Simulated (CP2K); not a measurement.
# PM6 run of TiNH2Cl3 (SMILES [NH2][Ti]([Cl])([Cl])[Cl])

Aim: the energy change on altering one bond length of TiNH2Cl3 at PM6, from 2 runs. 

The results are computed with CP2K 2026.2.

5 further runs of the same task are left out: 5 set aside as unsound or not needed. Runs told in other sessions of the task aren't counted.

## 1. The system as given

TiNH2Cl3: 7 atoms, total charge 0, spin state singlet. SMILES: `[NH2][Ti]([Cl])([Cl])[Cl]`. Geometry: relaxed at PBE0-D4/def2-TZVP.

Bond lengths: N1–Ti2 1.838 Å, Ti2–Cl3 2.181 Å, Ti2–Cl4 2.192 Å, Ti2–Cl5 2.181 Å, N1–H6 1.012 Å, N1–H7 1.012 Å. Angles: N1–Ti2–Cl3 107.1°, N1–Ti2–Cl4 109.3°, N1–Ti2–Cl5 107.2°, Cl3–Ti2–Cl4 109.6°, Cl3–Ti2–Cl5 114.1°, Cl4–Ti2–Cl5 109.4°, Ti2–N1–H6 124.2°, Ti2–N1–H7 124.2°, H6–N1–H7 111.5°.

## 2. The energy at PM6

Contents of molecule.xyz:

```xyz
7

N     -0.676400     0.479600     0.813100
Ti     0.416000    -0.273300    -0.459100
Cl     1.922500    -1.442100     0.599700
Cl    -0.771400    -1.594700    -1.742800
Cl     1.232300     1.358700    -1.654500
H     -1.200200     1.334700     0.679200
H     -0.861700     0.068900     1.718900
```

Contents of mol.inp:

```
&GLOBAL
    PROJECT_NAME mol
    RUN_TYPE ENERGY
    PRINT_LEVEL MEDIUM
&END

&FORCE_EVAL
    METHOD QS
    &DFT
        CHARGE 0
        MULTIPLICITY 1
        &QS
            METHOD PM6
            EPS_DEFAULT 1.0E-10
            &SE
                &COULOMB
                    CUTOFF [angstrom] 50
                    RC_RANGE [angstrom] 0
                &END
                &EXCHANGE
                    CUTOFF [angstrom] 50
                    RC_RANGE [angstrom] 0
                &END
            &END
        &END
        &POISSON
            PERIODIC NONE
            POISSON_SOLVER ANALYTIC
        &END
        &SCF
            SCF_GUESS ATOMIC
            EPS_SCF 1.0E-07
            MAX_SCF 100
            ADDED_MOS 2
            &DIAGONALIZATION
                ALGORITHM STANDARD
            &END
            &MIXING
                METHOD DIRECT_P_MIXING
                ALPHA 0.4
            &END
            &SMEAR ON
                METHOD FERMI_DIRAC
                ELECTRONIC_TEMPERATURE [K] 300
            &END
        &END
        &PRINT
            &MOMENTS
                PERIODIC F
                REFERENCE COM
                MAX_MOMENT 1
            &END
            &MO ON
                ENERGIES T
                OCCUPATION_NUMBERS T
                NDIGITS 6
                &EACH
                    QS_SCF 0
                &END
                ADD_LAST NUMERIC
            &END
            &HIRSHFELD OFF
            &END
        &END
    &END
    &SUBSYS
        &CELL
            ABC [angstrom] 11.1 11 11.5
            PERIODIC NONE
        &END
        &TOPOLOGY
            COORD_FILE_NAME molecule.xyz
            COORD_FILE_FORMAT XYZ
            &CENTER_COORDINATES
            &END
        &END
    &END
&END
```

Command:

```bash
OMP_NUM_THREADS=1 cp2k.psmp -i mol.inp > mol.out 2>&1
```

The program printed:

```text
CP2K| version string:                                       CP2K version 2026.2
[...]
 GLOBAL| Method name                                                        CP2K
[...]
 GLOBAL| Run type                                                         ENERGY
[...]
                             - Atoms:                                          7
[...]
                             - Spherical basis functions:                     42
[...]
 Number of electrons:                                                         32
[...]
     1 P_Mix/Diag. 0.40E+00    0.0     0.76979352       -34.3263922405 -3.43E+01
[...]
    23 DIIS/Diag.  0.23E-07    0.0     0.00000010       -38.3605147757 -7.11E-15
  *** SCF run converged in    23 steps ***
  Core-core repulsion energy [eV]:                           1841.22867465461036
  Core Hamiltonian energy [eV]:                             -1662.67929726005764
  Two-electron integral energy [eV]:                        -2444.78413978215167
  Electronic energy [eV]:                                   -2885.07136715113347
  Electronic entropic energy:                                  -0.00000000000000
  Fermi energy:                                                -0.11493080295006
  Total energy [eV]:                                        -1043.84269249652311
  Atomic reference energy [eV]:                              1037.69382146838893
  Heat of formation [kcal/mol]:                              -141.79634569096544
[...]
 SE_DIPOLE| Moment [Debye]          1.69837043      -1.46673586      -2.37055493
 SE_DIPOLE| Derivative [a.u.]       0.00000000       0.00000000       0.00000000
 ENERGY| Total FORCE_EVAL ( QS ) energy [hartree]            -38.360514775694519
[...]
```

It took 0.28 s on 1 thread of Arm Neoverse V2, shared host.

## 3. The distorted shape

Contents of molecule.xyz:

```xyz
7

N     -0.798855     0.234781     0.992424
Ti     0.293545    -0.518119    -0.279776
Cl     1.800045    -1.686919     0.779024
Cl    -0.893855    -1.839519    -1.563476
Cl     1.232300     1.358700    -1.654500
H     -1.322655     1.089881     0.858524
H     -0.984155    -0.175919     1.898224
```

Contents of run.inp:

```
&GLOBAL
  PROJECT run
  RUN_TYPE ENERGY
  PRINT_LEVEL MEDIUM
&END GLOBAL

&FORCE_EVAL
  METHOD Quickstep
  &DFT
    &QS
      METHOD PM6
      EPS_DEFAULT 1.0E-10
      &SE
        &COULOMB
          CUTOFF [angstrom] 50
          RC_RANGE [angstrom] 0
        &END COULOMB
        &EXCHANGE
          CUTOFF [angstrom] 50
          RC_RANGE [angstrom] 0
        &END EXCHANGE
      &END SE
    &END QS
    &POISSON
      PERIODIC NONE
      POISSON_SOLVER ANALYTIC
    &END POISSON
    &SCF
      SCF_GUESS ATOMIC
      EPS_SCF 1.0E-07
      MAX_SCF 100
      ADDED_MOS 2
      &DIAGONALIZATION
        ALGORITHM STANDARD
      &END DIAGONALIZATION
      &MIXING
        METHOD DIRECT_P_MIXING
        ALPHA 0.4
      &END MIXING
      &SMEAR ON
        METHOD FERMI_DIRAC
        ELECTRONIC_TEMPERATURE [K] 300
      &END SMEAR
    &END SCF
    &PRINT
      &MOMENTS
        PERIODIC F
        REFERENCE COM
        MAX_MOMENT 1
      &END MOMENTS
      &MO ON
        ENERGIES T
        OCCUPATION_NUMBERS T
        NDIGITS 6
        &EACH
          QS_SCF 0
        &END EACH
        ADD_LAST NUMERIC
      &END MO
      &HIRSHFELD OFF
      &END HIRSHFELD
    &END PRINT
  &END DFT
  &SUBSYS
    &CELL
      ABC 11.1 11.2 11.6
      PERIODIC NONE
    &END CELL
    &TOPOLOGY
      COORD_FILE_NAME molecule.xyz
      COORD_FILE_FORMAT XYZ
      &CENTER_COORDINATES
      &END CENTER_COORDINATES
    &END TOPOLOGY
  &END SUBSYS
&END FORCE_EVAL
```

Command:

```bash
OMP_NUM_THREADS=1 cp2k.psmp run.inp > run.out
```

The program printed:

```text
CP2K| version string:                                       CP2K version 2026.2
[...]
 GLOBAL| Method name                                                        CP2K
[...]
 GLOBAL| Run type                                                         ENERGY
[...]
                             - Atoms:                                          7
[...]
                             - Spherical basis functions:                     42
[...]
 Number of electrons:                                                         32
[...]
     1 P_Mix/Diag. 0.40E+00    0.0     0.76693363       -34.3992927080 -3.44E+01
[...]
    23 DIIS/Diag.  0.99E-08    0.0     0.00000007       -38.3441036966  2.13E-14
  *** SCF run converged in    23 steps ***
  Core-core repulsion energy [eV]:                           1791.64782563450262
  Core Hamiltonian energy [eV]:                             -1665.57203420122823
  Two-electron integral energy [eV]:                        -2338.94383151399825
  Electronic energy [eV]:                                   -2835.04394995822713
  Electronic entropic energy:                                  -0.00000000000000
  Fermi energy:                                                -0.12339337723976
  Total energy [eV]:                                        -1043.39612432372473
  Atomic reference energy [eV]:                              1037.69382146838893
  Heat of formation [kcal/mol]:                              -131.49823816602591
[...]
 SE_DIPOLE| Moment [Debye]          2.58639528       0.32958163      -3.57298914
 SE_DIPOLE| Derivative [a.u.]       0.00000000       0.00000000       0.00000000
 ENERGY| Total FORCE_EVAL ( QS ) energy [hartree]            -38.344103696597898
[...]
```

Run time: 0.26 s. Hardware: 1 thread of Arm Neoverse V2, shared host.

## 4. Results

Level: PM6.

| quantity | value |
| --- | --- |
| first shape: total energy | -38.36051 Eh |
| first shape: dipole moment | 3.26 D |
| first shape: HOMO energy | -10.79 eV |
| first shape: LUMO energy | -2.25 eV |
| first shape: HOMO–LUMO gap | 8.54 eV |
| first shape: heat of formation | -141.8 kcal/mol |
| distorted shape: total energy | -38.34410 Eh |
| distorted shape: dipole moment | 4.42 D |
| distorted shape: HOMO energy | -10.87 eV |
| distorted shape: LUMO energy | -2.48 eV |
| distorted shape: HOMO–LUMO gap | 8.39 eV |
| distorted shape: heat of formation | -131.5 kcal/mol |
| energy change with the Ti2–Cl5 bond stretched from 2.181 to 2.509 Å | 0.447 eV |

In words: With the Ti2–Cl5 bond stretched from 2.181 to 2.509 Å the energy rises by 0.45 eV (10.3 kcal/mol). The first shape isn't relaxed at this level, so the change isn't measured from a minimum.
